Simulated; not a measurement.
# Ti5WC6: further runs on a relaxed guess

The task, for Ti5WC6: see whether it has a gap, which orbitals make up the states near it and how charge is shared, tighten the relaxation, test it by its phonons and see how the gap depends on the level of theory.

Method: DFT PBE, scalar-relativistic, plane waves, PAW, unless a step names another level.

## (1) Starting point

The structure is tetragonal, space group P4/mmm (No. 123). The conventional cell has a = 3.069 Å, b = 3.069 Å, c = 12.988 Å, α = 90.00°, β = 90.00°, γ = 90.00°. Ti (site symmetry 4mm) is surrounded by 6 C at 2.12 to 2.20 Å. Ti (site symmetry 4mm) is surrounded by 6 C at 2.15 to 2.19 Å. Ti (site symmetry 4/mmm) has 6 C at 2.17 Å in its first shell of neighbours. W (site symmetry 4/mmm) is surrounded by 6 C at 2.15 to 2.17 Å. C (site symmetry 4mm) has 6 Ti at 2.12 to 2.17 Å in its first shell of neighbours. Around C (site symmetry 4/mmm) lie 6 Ti at 2.15 to 2.17 Å. C (site symmetry 4mm) is surrounded by 1 W at 2.15 Å and 5 Ti at 2.17 to 2.19 Å. Around C (site symmetry 4/mmm) lie 4 W at 2.17 Å and 2 Ti at 2.20 Å.

As a file:

```
CELL_PARAMETERS angstrom
3.06906 0.00000 0.00000
0.00000 3.06906 0.00000
0.00000 0.00000 12.98843
ATOMIC_POSITIONS crystal
Ti 0.00000 0.00000 0.83040
Ti 0.50000 0.50000 0.66563
Ti 0.00000 0.00000 0.50000
Ti 0.50000 0.50000 0.33437
Ti 0.00000 0.00000 0.16960
W 0.50000 0.50000 0.00000
C 0.00000 0.00000 0.66680
C 0.50000 0.50000 0.50000
C 0.00000 0.00000 0.33320
C 0.50000 0.50000 0.16591
C 0.00000 0.00000 0.00000
C 0.50000 0.50000 0.83409
```

The cell was relaxed beforehand at this level, from a generated guess; it is a trial structure. At a tolerance of 0.05 Å it has space group P4/mmm (No. 123); it has 10.20 Å³/atom, an uncorrected energy of -0.70 eV/atom over the elements.

## (2) Electronic structure at the relaxed geometry

Contents of input.yaml:

```yaml
crystal:
  lattice:
    - [3.0690641, 0.0, 0.0]
    - [0.0, 3.0690641, 0.0]
    - [0.0, 0.0, 12.9884296]
  atoms:
    - { symbol: Ti, position: [0.0, 0.0, 0.830397] }
    - { symbol: Ti, position: [0.5, 0.5, 0.665626] }
    - { symbol: Ti, position: [0.0, 0.0, 0.5] }
    - { symbol: Ti, position: [0.5, 0.5, 0.334374] }
    - { symbol: Ti, position: [0.0, 0.0, 0.169603] }
    - { symbol: W, position: [0.5, 0.5, 0.0] }
    - { symbol: C, position: [0.0, 0.0, 0.666803] }
    - { symbol: C, position: [0.5, 0.5, 0.5] }
    - { symbol: C, position: [0.0, 0.0, 0.333197] }
    - { symbol: C, position: [0.5, 0.5, 0.165906] }
    - { symbol: C, position: [0.0, 0.0, 0.0] }
    - { symbol: C, position: [0.5, 0.5, 0.834094] }
basis:
  ecutwfc: 420
kpoints:
  mp_grid: { grid: [12, 12, 4] }
  band_path:
    path:
      - [[0.0, 0.0, 0.0], [0.0, 0.5, 0.0], [0.5, 0.5, 0.0], [0.0, 0.0, 0.0], [0.0, 0.0, 0.5], [0.0, 0.5, 0.5], [0.5, 0.5, 0.5], [0.0, 0.0, 0.5]]
      - [[0.0, 0.5, 0.0], [0.0, 0.5, 0.5]]
      - [[0.5, 0.5, 0.0], [0.5, 0.5, 0.5]]
    npoints: 10
hamiltonian:
  xc: pbe
scf:
  occupations: { method: gaussian, width: 0.1 }
  n_extra_bands: 30
output:
  forces: true
  stress: true
  eigenvalues: true
  populations: true
  dos: { projected: true, de: 0.02, nscf_kmesh: { grid: [15, 15, 5] } }
  bader: false
  write_density: true
  write_potential: true
  elf: true
  volumetric_format: npy
```

Started as:

```bash
> dft run input.yaml --threads 4 --pin off --max-ram 8192MiB --backend cpu --events-out ev --progress --plain --runs-dir out
```

The program printed:

```text
Warning: RAYON_NUM_THREADS=4 ignored (pool sized by the plan → 4); use --threads N
scf.n_extra_bands = 30 over 49 filled bands (N_el = 98.0): the run solves 79 bands
Engine: dft, aarch64-unknown-linux-gnu
Pseudopotentials: kind: paw
Pseudopotential: Ti, paw, valence charge 12, recommended cutoff 420 eV (normal), Ti.paw
Pseudopotential: W, paw, valence charge 14, recommended cutoff 420 eV (normal), W.paw
Pseudopotential: C, paw, valence charge 4, recommended cutoff 420 eV (normal), C.paw
Functional definition: PBE
  parameter kappa = 0.804
  parameter beta = 0.06672455060314922
  exchange = pbe_x(kappa = kappa, mu = beta*pi^2/3)
  correlation = pbe_c(beta = beta)
Crystal: 12 atoms, lattice volume = 122.340 Å³
Basis set: ecut = 420 eV, 2387 PW (Γ), exchange–correlation on 48×48×180 points (8 copies of the dense FFT grid, shifted against one another)
Bands: 79, of which v1, the nominal top of the filled ones, is band 49 counted from 1 (48 counted from 0)
Symmetry: 16 space group operations
Space group: P4/mmm (ITA 123), of the structure as read, at distance tolerance 5.0e-5 Å
k-points: 84 of 576
Non-local potential: Ti, projectors of the file, l = 0: 3, l = 1: 2, l = 2: 3, l = 3: 1
Non-local potential: W, projectors of the file, l = 0: 3, l = 1: 2, l = 2: 2, l = 3: 1
Non-local potential: C, projectors of the file, l = 0: 2, l = 1: 2, l = 2: 1
PAW form: soft (Blöchl's): semilocal exchange-correlation on the pseudo side does not see the compensation charge
PAW one-centre angular grid: Ti, 590 points (default); XC on 64 Gauss nodes
PAW one-centre angular grid: W, 590 points (default); XC on 64 Gauss nodes
PAW one-centre angular grid: C, 110 points (default); XC on 64 Gauss nodes
Initial density: superposition of atomic densities (neutral atoms: chi_scale 0, normalization atom), corrected by the library's trained network
Initial wavefunctions: pseudopotential atomic-orbital guess
Functional: x = pbe(κ = 0.804, μ = 0.2195149727645171), c = pbe(β = 0.06672455060314922)
SCF iter   1: F=—  HF=-24397.265429 eV  |F-HF|=—  |Δ(HF+E_count)|=         —  Δρ=7.23e-3  dr2=7.11e-1  ethr=1.77e-3  ⟨swp⟩=5.0  Hψ=24783  notcnv=0  defer=307
preconditioner: auto → Kerker (q_TF=auto, 2.629 Å⁻¹)  [metal: Δε(μ)=0.022 eV  Ē_g=9.032 eV  σ=0.100 eV  W_gap=0.12  n_scr=38 (ndim 8)  ℏωp=23.7 eV  f_vac=0.000  D(μ)=2.81/eV (n_scr^D=8)]
SCF iter   2: F=—  HF=-24397.247685 eV  |F-HF|=—  |Δ(HF+E_count)|=   1.77e-2  Δρ=4.50e-3  dr2=3.77e-1  ethr=7.25e-4  ⟨swp⟩=1.0  Hψ=7644  notcnv=0  defer=441
SCF iter   3: F=—  HF=-24397.230291 eV  |F-HF|=—  |Δ(HF+E_count)|=   1.74e-2  Δρ=1.12e-3  dr2=1.09e-2  ethr=3.84e-4  ⟨swp⟩=1.9  Hψ=5073  notcnv=0  defer=441
SCF iter   4: F=—  HF=-24397.229401 eV  |F-HF|=—  |Δ(HF+E_count)|=   8.90e-4  Δρ=2.86e-4  dr2=7.49e-4  ethr=1.11e-5  ⟨swp⟩=1.7  Hψ=5585  notcnv=0  defer=459
SCF iter   5: F=—  HF=-24397.229336 eV  |F-HF|=—  |Δ(HF+E_count)|=   6.48e-5  Δρ=8.39e-5  dr2=2.50e-5  ethr=7.64e-7  ⟨swp⟩=1.5  Hψ=4794  notcnv=0  defer=459
SCF iter   6: F=—  HF=-24397.229260 eV  |F-HF|=—  |Δ(HF+E_count)|=   7.65e-5  Δρ=2.19e-5  dr2=9.34e-7  ethr=2.55e-8  ⟨swp⟩=2.0  Hψ=7427  notcnv=0  defer=485
SCF iter   7: F=-24397.229259 eV  HF=-24397.229260 eV  |F-HF|=3.11e-8  |Δ(HF+E_count)|=   5.48e-8  Δρ=4.22e-6  dr2=4.17e-8  ethr=1.02e-10  ⟨swp⟩=14.8  Hψ=42737  notcnv=0
SCF 1 converged in 7 iterations: F = -24397.229259 eV  dr2 = 4.17e-8
NSCF: frozen V_eff on 93 k-points
NSCF: frozen V_eff on 108 k-points
SCF converged after 7 iterations
Free energy (F): -24397.229259 eV
Harris-Foulkes:  -24397.229260 eV  (|F-HF|=3.11e-8)
Internal energy: -24397.212488 eV  (E = F + TS)
E sigma→0 (E₀):  -24397.220874 eV
Entropy (-TS):   -0.016772 eV (-1.398 meV/atom)
Fermi energy:    16.161549 eV
--- Per-component energies (eV) ---
  E_band       = -621.065653
  E_kinetic    = 2353.326287
  E_local      = -4561.030273  (includes V_loc(G=0)·N_el)
  E_nonlocal   = 185.664184
  E_hartree    = 1814.523334
  E_xc         = -1053.358824
  E_vxc        = -1220.570504  (∫ρ·V_xc dr)
  E_paw        = -14387.538016  (= ΣΔE_a)
  E_vpaw       = -1007.500904  (= ΣTr[D̂ρ^β])
  E_aug_tail   = 0.000692  (compensation charges beyond the density's cutoff)
  E_ewald      = -8748.799872
  E_smearing   = -0.016772  (= −TS)
  E_closure    = 0.000000  (closes the sum)
  Σ components = -24397.229259   (vs F -24397.229259, Δ=0.00e0)
--- Forces (eV/Å), atoms counted from 1 ---
  atom   1  Ti    -0.00000000     0.00000000     0.00042610
  atom   2  Ti     0.00000000     0.00000000     0.00004779
  atom   3  Ti     0.00000000     0.00000000     0.00000000
  atom   4  Ti    -0.00000000     0.00000000    -0.00004779
  atom   5  Ti     0.00000000     0.00000000    -0.00042610
  atom   6  W      0.00000000    -0.00000000    -0.00000000
  atom   7  C      0.00000000     0.00000000     0.00034272
  atom   8  C      0.00000000    -0.00000000     0.00000000
  atom   9  C     -0.00000000     0.00000000    -0.00034272
  atom  10  C     -0.00000000     0.00000000     0.00003119
  atom  11  C      0.00000000     0.00000000     0.00000000
  atom  12  C      0.00000000     0.00000000    -0.00003119
  max |Σ_I F_I| component: 1.08e-19 eV/Å
--- Stress (GPa, compression-positive) ---
        0.000486       0.000000       0.000000
        0.000000       0.000486       0.000000
        0.000000       0.000000       0.001904
  P = ⅓ Tr σ = 0.0010 GPa (0.010 kbar)
--- Band table (eV; the first three rows and the last of 84) ---
  k-point 0: bands = ["-59.0459", "-40.8290", "-40.8289", "-40.5545", "-40.5389", "-40.4595", "-23.2558", "-23.2047", "-23.2047", "-17.2027", "-17.1965", "-17.0040", "-17.0040", "-17.0034", "-17.0034", "-16.9397", "-16.8151", "-16.7405", "-16.7405", "-16.7024", "-16.7024", "-16.6415", "-16.6056", "-16.6056", "2.0138", "3.8348", "4.0925", "4.6189", "5.4028", "5.7620", "11.1648", "11.2930", "11.7309", "12.4366", "13.2033", "13.4975", "14.1943", "14.1943", "14.3883", "14.3883", "14.4831", "14.6061", "15.3856", "15.5957", "15.5957", "15.6043", "15.6043", "15.8188", "15.8188", "15.8341", "16.2544", "16.4017", "16.4017", "16.5241", "17.0588", "17.0588", "17.1456", "17.4061", "17.6957", "17.7059", "18.0725", "18.3086", "18.6225", "18.7727", "18.7727", "18.8505", "18.8505", "19.2672", "19.2672", "19.7288", "19.7288", "19.7990", "19.7990", "20.7229", "20.9408", "21.8495", "22.2288", "22.5064", "25.3343"]
  k-point 1: bands = ["-59.0459", "-40.8290", "-40.8289", "-40.5545", "-40.5389", "-40.4595", "-23.2558", "-23.2047", "-23.2047", "-17.2054", "-17.1937", "-17.0041", "-17.0041", "-17.0032", "-17.0032", "-16.9404", "-16.8145", "-16.7405", "-16.7405", "-16.7024", "-16.7024", "-16.6417", "-16.6056", "-16.6056", "2.0160", "3.7724", "4.1430", "4.6847", "5.3184", "5.7858", "11.2173", "11.3313", "11.7309", "12.4028", "12.6982", "14.1932", "14.1932", "14.2019", "14.3873", "14.3873", "14.4237", "14.7126", "15.2776", "15.5668", "15.5668", "15.6999", "15.6999", "15.8084", "15.8084", "15.9178", "16.2072", "16.2357", "16.2357", "16.2544", "16.5013", "17.2701", "17.2701", "17.6516", "17.7680", "18.0382", "18.3092", "18.3292", "18.3977", "18.3977", "18.6181", "19.1334", "19.1334", "19.3187", "19.3187", "19.6951", "19.6951", "19.7742", "19.7742", "20.1547", "21.3716", "21.9540", "22.1138", "22.4455", "25.3610"]
  k-point 2: bands = ["-59.0459", "-40.8290", "-40.8288", "-40.5545", "-40.5389", "-40.4595", "-23.2558", "-23.2047", "-23.2047", "-17.2071", "-17.1917", "-17.0042", "-17.0042", "-17.0031", "-17.0031", "-16.9411", "-16.8139", "-16.7405", "-16.7405", "-16.7024", "-16.7024", "-16.6418", "-16.6056", "-16.6056", "2.0183", "3.7262", "4.1753", "4.7720", "5.2201", "5.8042", "11.2823", "11.3709", "11.7309", "12.3834", "12.4181", "14.1921", "14.1921", "14.3864", "14.3864", "14.3904", "14.8147", "15.0588", "15.1634", "15.2740", "15.5655", "15.5655", "15.7964", "15.7964", "15.8088", "15.8088", "15.9897", "16.0641", "16.0641", "16.2544", "16.4745", "17.5044", "17.5044", "17.6341", "17.8094", "18.0008", "18.1301", "18.1301", "18.3474", "18.6134", "19.0563", "19.2331", "19.2331", "19.4018", "19.4018", "19.5353", "19.6857", "19.6857", "19.7126", "19.7126", "21.7237", "21.8623", "22.1321", "22.3222", "25.3906"]
  k-point 83: bands = ["-59.0175", "-40.7785", "-40.7785", "-40.4936", "-40.4935", "-40.4275", "-23.4945", "-23.4945", "-23.1893", "-17.2319", "-17.2319", "-17.2282", "-17.2282", "-17.1143", "-17.1099", "-16.9799", "-16.9799", "-16.9073", "-16.9073", "-16.7991", "-16.7952", "-16.7840", "-16.7840", "-16.7277", "3.6601", "5.1507", "5.7712", "5.9932", "6.3148", "6.3273", "11.3348", "11.3348", "11.4985", "11.4985", "12.1671", "12.6072", "12.6072", "12.6230", "12.6534", "12.6534", "13.2601", "13.2601", "13.7693", "13.7693", "14.4105", "14.6234", "14.6809", "14.9086", "15.8378", "15.8378", "16.4273", "16.4273", "18.3192", "18.3192", "18.5221", "18.5221", "18.7885", "19.1674", "19.1693", "19.1863", "19.1966", "19.2277", "19.2302", "19.2302", "19.2586", "19.4721", "19.4740", "19.4925", "19.4925", "19.5393", "20.7643", "20.8548", "20.9404", "21.1588", "21.4641", "21.6999", "21.7055", "22.2317", "26.1815"]
--- Löwdin populations: 12 sites ---
  site symbol       q [e]
     0     Ti     11.1893
     1     Ti     11.1584
     2     Ti     11.1576
     3     Ti     11.1584
     4     Ti     11.1893
     5      W     13.0230
     6      C      4.7952
     7      C      4.7978
     8      C      4.7952
     9      C      4.8155
    10      C      4.7888
    11      C      4.8155
  spilling = 0.003223 (of n_electrons = 98.000000)
```

Run time: 37 s. Hardware: 4 threads of Arm Neoverse V1, shared host; peak memory 1.1 GiB.

Site by site:

| atom | Löwdin electrons |
| --- | --- |
| Ti1 | 11.19 |
| Ti2 | 11.16 |
| Ti3 | 11.16 |
| Ti4 | 11.16 |
| Ti5 | 11.19 |
| W6 | 13.02 |
| C7 | 4.80 |
| C8 | 4.80 |
| C9 | 4.80 |
| C10 | 4.82 |
| C11 | 4.79 |
| C12 | 4.82 |

The Löwdin counts miss 0.32 of the 98 electrons, which the atomic orbitals do not span, so they are no charges.

bands.tsv at the labelled points (eV, zero at the Fermi level; the bands nearest the Fermi level):

```tsv
point	band 46	band 47	band 48	band 49	band 50	band 51	band 52	band 53
Γ	-0.56	-0.56	-0.34	-0.34	-0.33	0.09	0.24	0.24
X	-2.92	-2.85	-2.82	0.85	1.66	1.69	2.15	2.19
M	-2.14	-0.79	-0.79	-0.62	-0.53	1.18	1.18	1.25
Γ	-0.56	-0.56	-0.34	-0.34	-0.33	0.09	0.24	0.24
Z	-0.60	-0.36	-0.36	-0.35	-0.35	-0.17	-0.10	-0.10
R	-2.92	-2.86	-2.84	0.88	1.68	1.77	1.95	2.12
A	-1.54	-1.48	-1.25	-0.32	-0.32	0.27	0.27	2.16
Z	-0.60	-0.36	-0.36	-0.35	-0.35	-0.17	-0.10	-0.10
X	-2.92	-2.85	-2.82	0.85	1.66	1.69	2.15	2.19
R	-2.92	-2.86	-2.84	0.88	1.68	1.77	1.95	2.12
M	-2.14	-0.79	-0.79	-0.62	-0.53	1.18	1.18	1.25
A	-1.54	-1.48	-1.25	-0.32	-0.32	0.27	0.27	2.16
```

Counts of states by energy window (eV from the Fermi level), total and by projection:

```csv
from,to,total,Ti 3d,W 5d,C 2p
-8,-7,0.53,0.04,0.16,0.24
-7,-6,1.68,0.15,0.50,0.78
-6,-5,4.11,0.63,0.91,2.09
-5,-4,6.17,1.36,1.00,3.17
-4,-3,9.19,3.11,0.53,5.02
-3,-2,9.93,4.47,0.31,4.88
-2,-1,3.91,1.61,0.18,2.00
-1,0,2.46,0.98,0.38,1.02
0,1,4.22,2.24,0.89,0.95
1,2,7.35,4.99,1.11,1.02
2,3,13.29,10.33,1.12,1.45
3,4,12.23,8.43,0.57,2.74
4,5,4.85,2.57,0.24,1.40
5,6,6.19,3.09,0.27,1.58
```

A further 60 or so states lie below the table's range.

Density in a lattice plane of the grid's cell (edges 3.07 and 12.99 Å, at 0.500 of the third edge), which holds Ti and W and C.

Values in e/Å³, 12 rows by 6 columns:
```
 0.15  0.22  0.49  0.77  0.49  0.22
 0.20  0.41  1.33  1.69  1.33  0.41
 0.13  0.17  0.33  0.51  0.33  0.17
 0.20  0.34  4.94 10.04  4.94  0.34
 0.13  0.17  0.34  0.54  0.34  0.17
 0.20  0.41  1.32  1.70  1.32  0.41
 0.13  0.17  0.34  0.54  0.34  0.17
 0.20  0.34  4.94 10.04  4.94  0.34
 0.13  0.17  0.33  0.51  0.33  0.17
 0.20  0.41  1.33  1.69  1.33  0.41
 0.15  0.22  0.49  0.77  0.49  0.22
 0.29  0.64  4.48  3.52  4.48  0.64
```
Columns run along the first of these edges and rows up along the second, over one cell in 6 and 12 even steps from the bottom left corner. Atoms in the plane (fractional): Ti at (0.50, 0.67), Ti at (0.50, 0.33), W at (0.50, 0.00), C at (0.50, 0.50), C at (0.50, 0.17), C at (0.50, 0.83).

ELF in the same plane.

Values, 12 rows by 6 columns:
```
0.15 0.24 0.32 0.35 0.32 0.24
0.23 0.64 0.67 0.02 0.67 0.64
0.18 0.21 0.28 0.31 0.28 0.21
0.22 0.11 0.59 0.01 0.59 0.11
0.18 0.21 0.26 0.28 0.26 0.21
0.22 0.64 0.67 0.03 0.67 0.64
0.18 0.21 0.26 0.28 0.26 0.21
0.22 0.11 0.59 0.01 0.59 0.11
0.18 0.21 0.28 0.31 0.28 0.21
0.23 0.64 0.67 0.02 0.67 0.64
0.15 0.24 0.32 0.35 0.32 0.24
0.30 0.23 0.67 0.00 0.67 0.23
```
Columns run along the first of these edges and rows up along the second, over one cell in 6 and 12 even steps from the bottom left corner. Atoms in the plane (fractional): Ti at (0.50, 0.67), Ti at (0.50, 0.33), W at (0.50, 0.00), C at (0.50, 0.50), C at (0.50, 0.17), C at (0.50, 0.83).

Both are smooth fields of the valence electrons: close to the nuclei they are not physical.

Maxima of ELF outside the ion cores: 0.81 in the shell around C, 0.7 Å from C.

## (3) A further run, with the input changed

Edit input.yaml of step 2 so:

```diff
@@ -22,8 +22,2 @@
   mp_grid: { grid: [12, 12, 4] }
-  band_path:
-    path:
-      - [[0.0, 0.0, 0.0], [0.0, 0.5, 0.0], [0.5, 0.5, 0.0], [0.0, 0.0, 0.0], [0.0, 0.0, 0.5], [0.0, 0.5, 0.5], [0.5, 0.5, 0.5], [0.0, 0.0, 0.5]]
-      - [[0.0, 0.5, 0.0], [0.0, 0.5, 0.5]]
-      - [[0.5, 0.5, 0.0], [0.5, 0.5, 0.5]]
-    npoints: 10
 hamiltonian:
@@ -32,13 +26,7 @@
   occupations: { method: gaussian, width: 0.1 }
-  n_extra_bands: 30
+  convergence: { dr2_threshold: 1.0e-06 }
 output:
   forces: true
+  eigenvalues: true
   stress: true
-  eigenvalues: true
-  populations: true
-  dos: { projected: true, de: 0.02, nscf_kmesh: { grid: [15, 15, 5] } }
-  bader: false
-  write_density: true
-  write_potential: true
-  elf: true
-  volumetric_format: npy
+total_charge: -1
```

Started as:

```bash
> dft run input.yaml --threads 4 --pin off --max-ram 8192MiB --backend cpu --events-out ev --progress --plain --runs-dir out
```

The program printed, cut to the lines that bear on the results:

```text
Warning: scf.convergence.dr2_threshold = 1e-6 eV is looser than this run's default, which is 1e-7 eV or tighter. The error in the forces grows as the threshold's square root, so leave the key out unless less accurate forces are enough
Warning: output.stress: scf.convergence.dr2_threshold = 1e-6 eV is looser than the 1.2e-9 eV advised for a printed stress (1e-10 eV for each atom of the cell: 12). What an SCF threshold leaves in a stress goes as its square root, and in the free energy as the threshold itself, and one [...]
Warning: RAYON_NUM_THREADS=4 ignored (pool sized by the plan → 4); use --threads N
[...]
[... 1 set-up line as earlier in the session ...]
[...]
Fermi energy:    16.489217 eV
[...]
--- Forces (eV/Å), atoms counted from 1 ---
  atom   1  Ti     0.00000000     0.00000000     0.20412877
  atom   2  Ti     0.00000000     0.00000000     0.18142619
  atom   3  Ti     0.00000000     0.00000000     0.00000000
  atom   4  Ti    -0.00000000     0.00000000    -0.18142619
  atom   5  Ti    -0.00000000     0.00000000    -0.20412877
  atom   6  W      0.00000000    -0.00000000    -0.00000000
  atom   7  C      0.00000000     0.00000000    -0.12504560
  atom   8  C      0.00000000    -0.00000000     0.00000000
[...]
--- Stress (GPa, compression-positive) ---
       -9.517573       0.000000       0.000000
        0.000000      -9.517573       0.000000
        0.000000       0.000000      -9.474899
  P = ⅓ Tr σ = -9.5033 GPa (-95.033 kbar)
--- Band table (eV; the first three rows and the last of 84) ---
[...]
```

Wall time 11 s (4 threads of Arm Neoverse V1, shared host); peak memory 0.83 GiB.

## (4) A look at that input

The run converged and reported no error, with warnings (force scf threshold loose, stress scf threshold loose). Its log warns: «scf.convergence.dr2_threshold = 1e-6 eV is looser than this run's default, which is 1e-7 eV or tighter. The error in the forces grows as the threshold's square root ...»

Look at the input: total_charge is -1. The net charge is not the one intended, so the run treats another number of electrons.

The way back: delete total_charge (the default then holds).

| run | ending | energy change | pressure (GPa) | gap (eV) | force (eV/Å) | cycles | time |
| --- | --- | --- | --- | --- | --- | --- | --- |
| step 2 | converged | - | 0.0 | 0.00 | 0.00 | 7 | 37 s |
| altered | converged | not comparable | -9.5 | 0.00 | 0.33 | 8 | 11 s |

After a change of charge the difference of the totals has no physical meaning; the pressure goes from 0.0 to -9.5 GPa and the largest force goes from 0.00 to 0.33 eV/Å. A charged periodic cell is neutralised by a uniform background, so its energy and pressure also depend on the cell's size.

(Part 1 of 3 ends here.)
